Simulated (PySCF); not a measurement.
# SrBr₃⁻: a ladder of methods

Aim: at the PBE0 minimum of singlet SrBr₃⁻, found before, compare methods on energies and levels.

Method: several methods, basis Sr def2-SVPD with ECP28, Br def2-SVPD, scalar-relativistic core potentials, no spin–orbit coupling, density fitting; program: PySCF 2.14.0.

**1. Where the work starts**

4 atoms, charge -1, spin multiplicity 1.

Bond lengths: Sr1–Br2 2.882 Å, Sr1–Br3 2.882 Å, Sr1–Br4 2.882 Å. Angles: Br2–Sr1–Br3 120.0°, Br2–Sr1–Br4 120.0°, Br3–Sr1–Br4 120.0°.

Z-matrix (Å, degrees; charge -1 multiplicity 1):
```
Sr
Br 1 2.8818
Br 1 2.8818 2 120.00
Br 1 2.8818 2 120.00 3 180.00
```

**2. PBE0**

The steps are one call of a driver around PySCF; scf.py gives each level's set-up. Each SCF starts from the density of the minimum. The driver also runs the species with one electron less or more at the same geometry (cation multiplicity 2); their logs are not shown.

scf.py

```python
from pyscf import gto, scf, dft
mol = gto.M(atom='''
Sr    -0.000000     0.000000    -0.000000
Br     2.881807     0.000008     0.000000
Br    -1.440910     2.495714     0.000000
Br    -1.440897    -2.495722    -0.000000''',
    basis={'Sr': 'def2-SVPD', 'Br': 'def2-SVPD'},
    ecp={'Sr': 'def2-SVPD'},
    charge=-1, spin=0)
mf = dft.RKS(mol, xc='PBE0')
mf.grids.atom_grid = (75, 302)
aux = {'Sr': 'def2-universal-JKFIT', 'Br': 'def2-universal-JKFIT'}
mf = mf.density_fit(auxbasis=aux)
mf.kernel()
```

What it wrote:

```text
init E= -7751.71010817998
  HOMO = -0.142465633510669  LUMO = 0.073449515669842  gap/eV = 5.87535
cycle= 1 E= -7751.71010817998  delta_E= 1.82e-12  |g|= 1.06e-05  |ddm|= 2.49e-05
  HOMO = -0.142465921167492  LUMO = 0.0734510983409467  gap/eV = 5.87540
Extra cycle  E= -7751.71010817994  delta_E= 4.37e-11  |g|= 1.22e-05  |ddm|= 2.86e-05
converged SCF energy = -7751.71010817994
```

This level, with the species of one electron less or more, ran for 15 s (2 threads, shared host).

| Quantity | Value |
| --- | --- |
| energy | -7751.710108 Eh |
| one electron less (charge +0) | -7751.509162 Eh (doublet, ⟨S²⟩ 0.75) |
| Mulliken charge of Sr1 | +1.29 e |

**3. HF**

Edit scf.py of step 2 so:

```diff
@@ -10,2 +10 @@
-mf = dft.RKS(mol, xc='PBE0')
-mf.grids.atom_grid = (75, 302)
+mf = scf.RHF(mol)
```

What it wrote:

```text
init E= -7747.0178355263
  HOMO = -0.241735717028727  LUMO = 0.121329323827766  gap/eV = 9.87950
cycle= 1 E= -7747.03582866754  delta_E= -0.018  |g|= 0.0954  |ddm|= 0.51
  HOMO = -0.244586833088488  LUMO = 0.12003150722705  gap/eV = 9.92177
cycle= 2 E= -7747.03681150627  delta_E= -0.000983  |g|= 0.0407  |ddm|= 0.163
  HOMO = -0.24634036515795  LUMO = 0.120188122633878  gap/eV = 9.97375
cycle= 3 E= -7747.03696263634  delta_E= -0.000151  |g|= 0.00512  |ddm|= 0.0276
  HOMO = -0.24578624350913  LUMO = 0.120139510747305  gap/eV = 9.95735
cycle= 4 E= -7747.03697331158  delta_E= -1.07e-05  |g|= 0.000641  |ddm|= 0.0173
  HOMO = -0.245914308785036  LUMO = 0.1201361274217  gap/eV = 9.96074
cycle= 5 E= -7747.0369734468  delta_E= -1.35e-07  |g|= 0.000106  |ddm|= 0.00121
  HOMO = -0.245882998166446  LUMO = 0.12013878246591  gap/eV = 9.95996
cycle= 6 E= -7747.03697345151  delta_E= -4.72e-09  |g|= 1.93e-05  |ddm|= 0.00027
  HOMO = -0.245881873744158  LUMO = 0.120138227008542  gap/eV = 9.95991
Extra cycle  E= -7747.03697345183  delta_E= -3.13e-10  |g|= 8.23e-06  |ddm|= 5e-05
converged SCF energy = -7747.03697345183
```

This level, with the species of one electron less or more, took 11 s.

```
energy                        : -7747.036973 Eh
one electron less (charge +0) : -7746.811354 Eh (doublet, ⟨S²⟩ 0.79)
Mulliken charge of Sr1        : +1.49 e
```

**4. MP2**

Edit scf.py of step 3 so:

```diff
@@ -13,0 +14,2 @@
+from pyscf.mp import dfmp2
+dfmp2.DFMP2(mf, frozen=27).kernel()  # the driver gives MP2 a fitting basis of its own (RI)
```

The SCF cycles repeat those of step 3.

This level, with the species of one electron less or more, took 13 s.

- energy: -7747.848734 Eh
- one electron less (charge +0): -7747.621833 Eh (doublet, ⟨S²⟩ 0.79)
- MP2 correlation in its own fitting basis (same spin, opposite spin): -0.81176 Eh (-0.26287, -0.54890)

**5. Comparison of the levels**

| level | vertical ionisation energy (eV) | wall time |
| --- | --- | --- |
| PBE0 | 5.47 | 15 s |
| HF | 6.14 | 11 s |
| MP2 | 6.17 | 13 s |

Times are for 2 threads, shared host; PBE0 starts from its own converged density, so its time is not comparable. A dash stands where a species or a free atom was not run at that level, or the quantity is not defined.

**6. Summary of results**

```
                         quantity                         value
vertical ionisation energy, range  5.47 (PBE0) to 6.17 (MP2) eV
```

In words: The vertical ionisation energy spreads over 0.71 eV, from PBE0 to MP2; without a CCSD(T) value for it there is no yardstick here.
